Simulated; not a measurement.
# As: from a guess to a relaxed structure, part 2 of 2

Aim: relax a trial structure of As and see where it ends.

DFT PBE, scalar-relativistic, plane waves, PAW. Earlier steps stand in the parts before.

### Step 4. Another rough relaxation

The end of the coarse run is made exact in the group found at a tolerance of 0.06 Å and reduced to its primitive cell.

Contents of input.yaml:

```yaml
crystal:
  lattice:
    - [4.9987059503, 0.0, 0.0]
    - [-2.4993529751, 4.329006339, 0.0]
    - [0.0, 0.0, 4.670822443]
  atoms:
    - { symbol: As, position: [0.3333333333, 0.6666666667, 0.0] }
    - { symbol: As, position: [0.6666666667, 0.3333333333, 0.0] }
    - { symbol: As, position: [0.0, 0.0, 0.5] }
    - { symbol: As, position: [0.0, 0.0, 0.0] }
basis:
  ecutwfc: 420
kpoints:
  mp_grid: { grid: [6, 6, 4] }
hamiltonian:
  xc: pbe
scf:
  occupations: { method: gaussian, width: 0.1 }
  lower_state_search: "off"
output:
  forces: true
  stress: true
  eigenvalues: true
relax:
  adjacent_minimum: "off"
  f_tol: 0.04
  max_steps: 70
  cell: { stress_tol: 0.4 }
```

Started as:

```sh
$ dft run input.yaml --threads 1 --pin off --max-ram 2048MiB --backend cpu --events-out ev --progress --plain --runs-dir out
```

The log of the run, shortened:

```text
[...]
relax step   4: F+E_penalty+E_count = -19421.14066684 eV  Δ(F+E_penalty+E_count) = -3.928e-4 eV  max|allowed force component| = 1.156e-17 eV/Å  Δτ_max = 0.0000 Å  P = +0.035 GPa  Ω = 103.724 Å³  stress off target by 2.15e-1 GPa  SCF on the basis re-selected at this cell (its energy is not [...]
SCF converged after 4 iterations
Free energy (F): -19421.140667 eV
[...]
E sigma→0 (E₀):  -19421.131446 eV
Entropy (-TS):   -0.018441 eV (-4.610 meV/atom)
Fermi energy:    7.688383 eV
[...]
--- Forces (eV/Å), atoms counted from 1 ---
  atom   1  As     0.00000000     0.00000000     0.00000000
  atom   2  As     0.00000000    -0.00000000     0.00000000
  atom   3  As     0.00000000     0.00000000     0.00000000
  atom   4  As     0.00000000     0.00000000     0.00000000
[...]
--- Stress (GPa, compression-positive) ---
       -0.054700       0.000000       0.000000
       -0.000000      -0.054700       0.000000
        0.000000       0.000000       0.215284
  P = ⅓ Tr σ = 0.0353 GPa (0.353 kbar)
--- Band table (eV; the first three rows and the last of 21) ---
[...]
--- Relaxed structure (3 steps of the walk, 3 accepted, 1 SCFs on fresh bases) ---
  F+E_penalty+E_count = -19421.14066684 eV   max|allowed force component| = 1.156e-17 eV/Å   (the final SCF, on the basis selected at the relaxed cell)
  cell:  # Å, volume = 103.7236 Å³
    - [4.9723966530091435, -2.871556365609236e-11, 0.0]
    - [-2.4861983264797036, 4.306221819212993, 0.0]
    - [0.0, 0.0, 4.844127833416661]
  atoms:
    - { symbol: As, position: [0.33333333333333337, 0.6666666666666666, 0.0] }
    - { symbol: As, position: [0.6666666666666667, 0.33333333333333326, 0.0] }
    - { symbol: As, position: [-9.950817749518257e-36, 3.568385418229583e-35, 0.5] }
    - { symbol: As, position: [2.767971422361619e-35, 2.826902733945852e-35, 0.0] }
```

It took 8.3 s on 1 thread of Intel Xeon 6975P-C (Granite Rapids), shared host; peak memory 0.45 GiB.

### Step 5. Relaxation on the finer mesh

The end of the coarse run is made exact in the group found at a tolerance of 0.06 Å and reduced to its primitive cell.

Contents of input.yaml:

```yaml
crystal:
  lattice:
    - [4.972396653, 0.0, 0.0]
    - [-2.4861983265, 4.3062218192, 0.0]
    - [0.0, 0.0, 4.8441278334]
  atoms:
    - { symbol: As, position: [0.3333333333, 0.6666666667, 0.0] }
    - { symbol: As, position: [0.6666666667, 0.3333333333, 0.0] }
    - { symbol: As, position: [0.0, 0.0, 0.5] }
    - { symbol: As, position: [0.0, 0.0, 0.0] }
basis:
  ecutwfc: 420
kpoints:
  mp_grid: { grid: [12, 12, 10] }
hamiltonian:
  xc: pbe
scf:
  occupations: { method: gaussian, width: 0.1 }
output:
  forces: true
  stress: true
  eigenvalues: true
relax:
  adjacent_minimum: "off"
  f_tol: 0.01
  max_steps: 80
  cell: { stress_tol: 0.05 }
```

Started as:

```sh
$ dft run input.yaml --threads 1 --pin off --max-ram 2048MiB --backend cpu --events-out ev --progress --plain --runs-dir out
```

The log of the run:

```text
Warning: RAYON_NUM_THREADS=1 ignored (pool sized by the plan → 1); use --threads N
[... 8 set-up lines as earlier in the session ...]
Crystal: 4 atoms, lattice volume = 103.724 Å³
Basis set: ecut = 420 eV, 2063 PW (Γ), exchange–correlation on 72×72×72 points (8 copies of the dense FFT grid, shifted against one another)
Bands: 36, of which v1, the nominal top of the filled ones, is band 30 counted from 1 (29 counted from 0)
[... 1 set-up line as earlier in the session ...]
Space group: P6/mmm (ITA 191), of the structure as read, at distance tolerance 4.7e-5 Å
k-points: 114 of 1440
[... 6 set-up lines as earlier in the session ...]
SCF iter   1: F=—  HF=-19421.151061 eV  |F-HF|=—  |Δ(HF+E_count)|=         —  Δρ=2.98e-3  dr2=9.18e-3  ethr=1.77e-3  ⟨swp⟩=5.9  Hψ=15559  notcnv=0
preconditioner: auto → LDOS  [metal: Δε(μ)=0.024 eV  Ē_g=8.336 eV  σ=0.100 eV  W_gap=0.14  n_scr=20 (ndim 8)  ℏωp=16.3 eV  f_vac=0.098  D(μ)=2.31/eV (n_scr^D=20)  β→1.0]
SCF iter   2: F=—  HF=-19421.149317 eV  |F-HF|=—  |Δ(HF+E_count)|=   1.74e-3  Δρ=9.05e-4  dr2=1.26e-3  ethr=1.53e-5  ⟨swp⟩=2.0  Hψ=8457  notcnv=0  defer=3
SCF iter   3: F=—  HF=-19421.149000 eV  |F-HF|=—  |Δ(HF+E_count)|=   3.17e-4  Δρ=1.49e-4  dr2=2.15e-5  ethr=2.09e-6  ⟨swp⟩=2.0  Hψ=7424  notcnv=0  defer=3
SCF iter   4: F=—  HF=-19421.148974 eV  |F-HF|=—  |Δ(HF+E_count)|=   2.61e-5  Δρ=5.93e-5  dr2=3.07e-6  ethr=3.58e-8  ⟨swp⟩=2.0  Hψ=7450  notcnv=0  defer=3
SCF iter   5: F=—  HF=-19421.148978 eV  |F-HF|=—  |Δ(HF+E_count)|=   3.73e-6  Δρ=1.65e-5  dr2=2.52e-7  ethr=5.12e-9  ⟨swp⟩=2.0  Hψ=7429  notcnv=0  defer=3
SCF iter   6: F=-19421.148979 eV  HF=-19421.148979 eV  |F-HF|=1.63e-8  |Δ(HF+E_count)|=   5.34e-7  Δρ=3.17e-6  dr2=9.84e-9  ethr=1.67e-10  ⟨swp⟩=7.0  Hψ=16856  notcnv=0
SCF 1 converged in 6 iterations: F = -19421.148979 eV  dr2 = 9.84e-9
relax step   1: F+E_penalty+E_count = -19421.14897865 eV  Δ(F+E_penalty+E_count) = +0.000e0 eV  max|allowed force component| = 6.361e-18 eV/Å  Δτ_max = 0.0000 Å  P = +0.201 GPa  Ω = 103.724 Å³  (6 SCF iters, dr2 threshold 1.00e-7 eV, accepted)
Crystal: 4 atoms, lattice volume = 102.428 Å³
Basis set: ecut = 420 eV, 2039 PW (Γ), exchange–correlation on 72×72×72 points (8 copies of the dense FFT grid, shifted against one another)
Initial density: handed on by an earlier stage of this run
Initial wavefunctions: those handed on with the density
iter 1 solved again at ethr=2.36e-6 eV; its pass at ethr=3.10e-3 eV (dr2=1.41e-3 eV) is discarded
SCF iter   1: F=—  HF=-19421.209577 eV  |F-HF|=—  |Δ(HF+E_count)|=         —  Δρ=1.07e-3  dr2=1.71e-3  ethr=2.36e-6  ⟨swp⟩=2.0  Hψ=22455  notcnv=0
preconditioner: auto → LDOS  [metal: Δε(μ)=0.017 eV  Ē_g=8.429 eV  σ=0.100 eV  W_gap=0.09  n_scr=20 (ndim 8)  ℏωp=16.4 eV  f_vac=0.104  D(μ)=2.84/eV (n_scr^D=20)  β→1.0]
SCF iter   2: F=—  HF=-19421.209332 eV  |F-HF|=—  |Δ(HF+E_count)|=   2.45e-4  Δρ=3.21e-4  dr2=2.13e-4  ethr=2.36e-6  ⟨swp⟩=3.0  Hψ=7114  notcnv=0
SCF iter   3: F=—  HF=-19421.209311 eV  |F-HF|=—  |Δ(HF+E_count)|=   2.06e-5  Δρ=7.92e-5  dr2=1.25e-5  ethr=3.55e-7  ⟨swp⟩=2.0  Hψ=6973  notcnv=0
SCF iter   4: F=—  HF=-19421.209308 eV  |F-HF|=—  |Δ(HF+E_count)|=   2.80e-6  Δρ=2.71e-5  dr2=8.26e-7  ethr=2.09e-8  ⟨swp⟩=2.0  Hψ=6970  notcnv=0
SCF iter   5: F=-19421.209309 eV  HF=-19421.209309 eV  |F-HF|=4.77e-8  |Δ(HF+E_count)|=   6.10e-7  Δρ=6.58e-6  dr2=6.65e-8  ethr=6.67e-10  ⟨swp⟩=5.2  Hψ=16995  notcnv=0
SCF 2 converged in 5 iterations: F = -19421.209309 eV  dr2 = 6.65e-8
relax step   2: F+E_penalty+E_count = -19421.20930905 eV  Δ(F+E_penalty+E_count) = -6.033e-2 eV  max|allowed force component| = 1.388e-17 eV/Å  Δτ_max = 0.0000 Å  P = +0.645 GPa  Ω = 102.428 Å³  energy of the carried Pulay correction = +1.541e-4 eV  (5 SCF iters, dr2 threshold 4.00e-7 eV, accepted)
Crystal: 4 atoms, lattice volume = 103.942 Å³
Basis set: ecut = 420 eV, 2051 PW (Γ), exchange–correlation on 72×72×72 points (8 copies of the dense FFT grid, shifted against one another)
iter 1 solved again at ethr=6.11e-7 eV; its pass at ethr=3.10e-3 eV (dr2=3.67e-4 eV) is discarded
SCF iter   1: F=—  HF=-19421.213421 eV  |F-HF|=—  |Δ(HF+E_count)|=         —  Δρ=4.74e-4  dr2=4.37e-4  ethr=6.11e-7  ⟨swp⟩=2.6  Hψ=21753  notcnv=0
preconditioner: auto → LDOS  [metal: Δε(μ)=0.011 eV  Ē_g=8.363 eV  σ=0.100 eV  W_gap=0.06  n_scr=20 (ndim 8)  ℏωp=16.3 eV  f_vac=0.107  D(μ)=2.95/eV (n_scr^D=20)  β→1.0]
SCF iter   2: F=—  HF=-19421.213310 eV  |F-HF|=—  |Δ(HF+E_count)|=   1.11e-4  Δρ=1.40e-4  dr2=2.37e-5  ethr=6.11e-7  ⟨swp⟩=2.0  Hψ=7455  notcnv=0
SCF iter   3: F=—  HF=-19421.213323 eV  |F-HF|=—  |Δ(HF+E_count)|=   1.32e-5  Δρ=3.73e-5  dr2=3.03e-6  ethr=3.95e-8  ⟨swp⟩=2.0  Hψ=7542  notcnv=0
SCF iter   4: F=-19421.213322 eV  HF=-19421.213322 eV  |F-HF|=1.26e-8  |Δ(HF+E_count)|=   1.60e-6  Δρ=1.59e-5  dr2=3.90e-7  ethr=6.67e-10  ⟨swp⟩=6.6  Hψ=19138  notcnv=0
SCF 3 converged in 4 iterations: F = -19421.213322 eV  dr2 = 3.90e-7
relax step   3: F+E_penalty+E_count = -19421.21332164 eV  Δ(F+E_penalty+E_count) = -4.013e-3 eV  max|allowed force component| = 6.939e-18 eV/Å  Δτ_max = 0.0000 Å  P = -0.148 GPa  Ω = 103.942 Å³  energy of the carried Pulay correction = -2.054e-5 eV  (4 SCF iters, dr2 threshold 4.00e-7 eV, accepted)
Crystal: 4 atoms, lattice volume = 103.635 Å³
iter 1 solved again at ethr=4.14e-9 eV; its pass at ethr=3.10e-3 eV (dr2=2.49e-6 eV) is discarded
SCF iter   1: F=—  HF=-19421.213488 eV  |F-HF|=—  |Δ(HF+E_count)|=         —  Δρ=3.28e-5  dr2=1.29e-6  ethr=4.14e-9  ⟨swp⟩=3.0  Hψ=21974  notcnv=0
preconditioner: auto → LDOS  [metal: Δε(μ)=0.015 eV  Ē_g=8.379 eV  σ=0.100 eV  W_gap=0.09  n_scr=20 (ndim 8)  ℏωp=16.3 eV  f_vac=0.106  D(μ)=2.96/eV (n_scr^D=20)  β→1.0]
SCF iter   2: F=—  HF=-19421.213505 eV  |F-HF|=—  |Δ(HF+E_count)|=   1.66e-5  Δρ=1.03e-5  dr2=1.05e-7  ethr=2.16e-9  ⟨swp⟩=2.0  Hψ=7546  notcnv=0
SCF iter   3: F=-19421.213504 eV  HF=-19421.213504 eV  |F-HF|=4.90e-8  |Δ(HF+E_count)|=   1.91e-7  Δρ=4.32e-6  dr2=2.12e-8  ethr=1.14e-10  ⟨swp⟩=5.8  Hψ=18090  notcnv=0
SCF 4 converged in 3 iterations: F = -19421.213504 eV  dr2 = 2.12e-8
relax step   4: F+E_penalty+E_count = -19421.21350438 eV  Δ(F+E_penalty+E_count) = -1.827e-4 eV  max|allowed force component| = 4.626e-18 eV/Å  Δτ_max = 0.0000 Å  P = +0.001 GPa  Ω = 103.635 Å³  energy of the carried Pulay correction = +1.497e-5 eV  (3 SCF iters, dr2 threshold 6.86e-8 eV, accepted)
Initial wavefunctions: pseudopotential atomic-orbital guess (no wavefunctions were taken with the density)
iter 1 solved again at ethr=2.86e-8 eV; its pass at ethr=3.10e-3 eV (dr2=1.71e-5 eV) is discarded
SCF iter   1: F=—  HF=-19421.213525 eV  |F-HF|=—  |Δ(HF+E_count)|=         —  Δρ=2.65e-5  dr2=5.25e-8  ethr=2.86e-8  ⟨swp⟩=3.1  Hψ=24486  notcnv=0
preconditioner: auto → LDOS  [metal: Δε(μ)=0.015 eV  Ē_g=8.379 eV  σ=0.100 eV  W_gap=0.09  n_scr=20 (ndim 8)  ℏωp=16.3 eV  f_vac=0.105  D(μ)=2.96/eV (n_scr^D=20)  β→1.0]
SCF iter   2: F=—  HF=-19421.213551 eV  |F-HF|=—  |Δ(HF+E_count)|=   2.64e-5  Δρ=3.75e-6  dr2=1.36e-8  ethr=8.75e-11  ⟨swp⟩=2.1  Hψ=7643  notcnv=0
SCF iter   3: F=—  HF=-19421.213551 eV  |F-HF|=—  |Δ(HF+E_count)|=   1.11e-7  Δρ=2.28e-6  dr2=1.16e-9  ethr=2.26e-11  ⟨swp⟩=2.0  Hψ=7554  notcnv=0
SCF iter   4: F=—  HF=-19421.213551 eV  |F-HF|=—  |Δ(HF+E_count)|=   6.64e-8  Δρ=2.75e-7  dr2=7.47e-11  ethr=1.94e-12  ⟨swp⟩=2.0  Hψ=7561  notcnv=0
SCF iter   5: F=-19421.213551 eV  HF=-19421.213551 eV  |F-HF|=7.28e-12  |Δ(HF+E_count)|=  2.84e-10  Δρ=5.51e-8  dr2=3.43e-12  ethr=1.00e-12  ⟨swp⟩=4.2  Hψ=13047  notcnv=0
SCF 5 converged in 5 iterations: F = -19421.213551 eV  dr2 = 3.43e-12
relax step   5: F+E_penalty+E_count = -19421.21355118 eV  Δ(F+E_penalty+E_count) = -4.681e-5 eV  max|allowed force component| = 2.313e-18 eV/Å  Δτ_max = 0.0000 Å  P = +0.003 GPa  Ω = 103.635 Å³  stress off target by 5.03e-3 GPa  SCF on the basis re-selected at this cell (its energy is not comparable with the rows above)  (5 SCF iters)
basis re-selected at this cell: Δ(F+E_penalty+E_count) = -4.681e-5 eV, ΔP = +0.002 GPa vs the last step (what re-selecting the basis moved, of the pressure what is left beyond the Pulay correction that the steps carried, after the strain that the cell walked since its last selection, with what the two solves' SCF thresholds leave and, on support functions, any second-order correction that the steps lacked; it is no measure of the basis error at this ecutwfc). This SCF's stress stands 5.03e-3 GPa from its target on what of the cell is left free (relax.cell.stress_tol is 5.00e-2 GPa) and its largest allowed force component is 2.31e-18 eV/Å (relax.f_tol is 1.00e-2 eV/Å): within both
SCF converged after 5 iterations
Free energy (F): -19421.213551 eV
Harris-Foulkes:  -19421.213551 eV  (|F-HF|=7.28e-12)
Internal energy: -19421.198748 eV  (E = F + TS)
E sigma→0 (E₀):  -19421.206149 eV
Entropy (-TS):   -0.014804 eV (-3.701 meV/atom)
Fermi energy:    7.719848 eV
--- Per-component energies (eV) ---
  E_band       = -1094.015126
  E_kinetic    = 405.538922
  E_local      = -8037.884854  (includes V_loc(G=0)·N_el)
  E_nonlocal   = -2684.007211
  E_hartree    = 4300.371498
  E_xc         = -314.220290
  E_vxc        = -313.070194  (∫ρ·V_xc dr)
  E_paw        = -7336.606063  (= ΣΔE_a)
  E_vpaw       = 934.665188  (= ΣTr[D̂ρ^β])
  E_aug_tail   = 0.000029  (compensation charges beyond the density's cutoff)
  E_ewald      = -5754.390778
  E_smearing   = -0.014804  (= −TS)
  E_closure    = -0.000000  (closes the sum)
  Σ components = -19421.213551   (vs F -19421.213551, Δ=0.00e0)
--- Forces (eV/Å), atoms counted from 1 ---
  atom   1  As     0.00000000    -0.00000000     0.00000000
  atom   2  As     0.00000000     0.00000000     0.00000000
  atom   3  As     0.00000000     0.00000000     0.00000000
  atom   4  As     0.00000000     0.00000000     0.00000000
  max |Σ_I F_I| component: 4.05e-18 eV/Å
--- Stress (GPa, compression-positive) ---
        0.005032       0.000000       0.000000
        0.000000       0.005032       0.000000
        0.000000       0.000000      -0.000727
  P = ⅓ Tr σ = 0.0031 GPa (0.031 kbar)
--- Band table (eV; the first three rows and the last of 114) ---
  k-point 0: bands = ["-28.5307", "-28.5307", "-28.5220", "-28.4956", "-28.4956", "-28.3609", "-28.3609", "-28.3421", "-28.3421", "-28.3153", "-28.3153", "-28.3111", "-28.3024", "-28.3024", "-28.2862", "-28.0584", "-28.0547", "-28.0547", "-28.0314", "-28.0314", "-6.6069", "-2.6327", "-0.3604", "0.5349", "1.9805", "3.5512", "3.5512", "4.1759", "4.1759", "6.8857", "8.4880", "8.4880", "9.1812", "12.1275", "14.0001", "14.0001"]
  k-point 1: bands = ["-28.5307", "-28.5307", "-28.5200", "-28.4954", "-28.4954", "-28.3609", "-28.3609", "-28.3421", "-28.3421", "-28.3153", "-28.3153", "-28.3111", "-28.3024", "-28.3024", "-28.2862", "-28.0604", "-28.0550", "-28.0550", "-28.0315", "-28.0315", "-6.5787", "-2.6685", "-0.3574", "0.1179", "2.5608", "3.5820", "3.5820", "4.1815", "4.1815", "6.8108", "8.3378", "8.3378", "9.1364", "12.3715", "14.2229", "14.2229"]
  k-point 2: bands = ["-28.5307", "-28.5307", "-28.5150", "-28.4949", "-28.4949", "-28.3609", "-28.3609", "-28.3421", "-28.3421", "-28.3153", "-28.3153", "-28.3110", "-28.3024", "-28.3024", "-28.2862", "-28.0656", "-28.0556", "-28.0556", "-28.0315", "-28.0315", "-6.5005", "-2.7805", "-0.4672", "-0.3496", "3.6178", "3.6673", "3.6673", "4.1963", "4.1963", "6.6711", "7.9767", "7.9767", "9.0232", "13.0317", "14.0737", "14.3233"]
  k-point 113: bands = ["-28.5339", "-28.5339", "-28.5022", "-28.4933", "-28.4933", "-28.3740", "-28.3512", "-28.3512", "-28.3270", "-28.3167", "-28.3088", "-28.3088", "-28.3015", "-28.2955", "-28.2955", "-28.0799", "-28.0572", "-28.0572", "-28.0314", "-28.0314", "-4.2668", "-3.3857", "-3.3857", "-3.0288", "4.9569", "4.9569", "5.1171", "5.2615", "5.2615", "8.6534", "8.8251", "8.8251", "9.0568", "11.5361", "11.5361", "11.7956"]
--- Relaxed structure (4 steps of the walk, 4 accepted, 1 SCFs on fresh bases) ---
  F+E_penalty+E_count = -19421.21355118 eV   max|allowed force component| = 2.313e-18 eV/Å   (the final SCF, on the basis selected at the relaxed cell)
  cell:  # Å, volume = 103.6346 Å³
    - [4.890288622391101, 0.0, 0.0]
    - [-2.4451443111955506, 4.2351141788287, 0.0]
    - [0.0, 0.0, 5.003862220204396]
  atoms:
    - { symbol: As, position: [0.33333333333333326, 0.6666666666666666, 0.0] }
    - { symbol: As, position: [0.6666666666666667, 0.33333333333333326, 0.0] }
    - { symbol: As, position: [-3.9057683294212435e-35, -2.6572556382575327e-34, 0.4999999999999999] }
    - { symbol: As, position: [-1.201384591278782e-34, -1.6160167425300577e-34, 0.0] }
```

Run time: 50 s. Hardware: 1 thread of Intel Xeon 6975P-C (Granite Rapids), shared host; peak memory 0.61 GiB.

Relaxation path:

```csv
step,energy from step 1 (eV/cell),largest force component (eV/Å),pressure (GPa),volume (Å³)
1,0.0000,0.0000,0.20,103.72
2,-0.0603,0.0000,0.65,102.43
3,-0.0643,0.0000,-0.15,103.94
4,-0.0645,0.0000,0.00,103.63
5,-0.0646,0.0000,0.00,103.63
```

Step 1 is the start. Step 5 repeats the geometry before it on a plane-wave basis chosen anew for that cell, so its energy need not be comparable with the rows above.

|  | before | after | change |
| --- | --- | --- | --- |
| a (Å) | 4.972 | 4.890 | -1.7 % |
| b (Å) | 4.972 | 4.890 | -1.7 % |
| c (Å) | 4.844 | 5.004 | +3.3 % |
| volume (Å³/atom) | 25.93 | 25.91 | -0.1 % |
| shortest distance (Å) | 2.422 | 2.502 | +3.3 % |
| space group (0.01 Å) | P6/mmm | P6/mmm | same |

Forces and stress were held to the start's 24 operations: a distortion of lower symmetry was not tested.

### Step 6. What came out

What follows sums up all 2 parts. Changes of volume or cell count from the first structure of part 1.

```
                              quantity                                                                       value
symmetry at the end (tolerance 0.05 Å)                                                space group P6/mmm (No. 191)
                     conventional cell  a = 4.890 Å, b = 4.890 Å, c = 5.004 Å, α = 90.00°, β = 90.00°, γ = 120.00°
                                volume                                                               25.91 Å³/atom
        energy over the standard state                                                               +0.83 eV/atom
                       gap on the mesh                                                                none (metal)
```

What this shows: The space group P6/mmm (No. 191) is kept, and the volume per atom grows by 22.1 % from the first guess. It lies above the element's standard state, so it is metastable at best. No finished test with a distortion of lower symmetry is shown, so the end may be a saddle point.
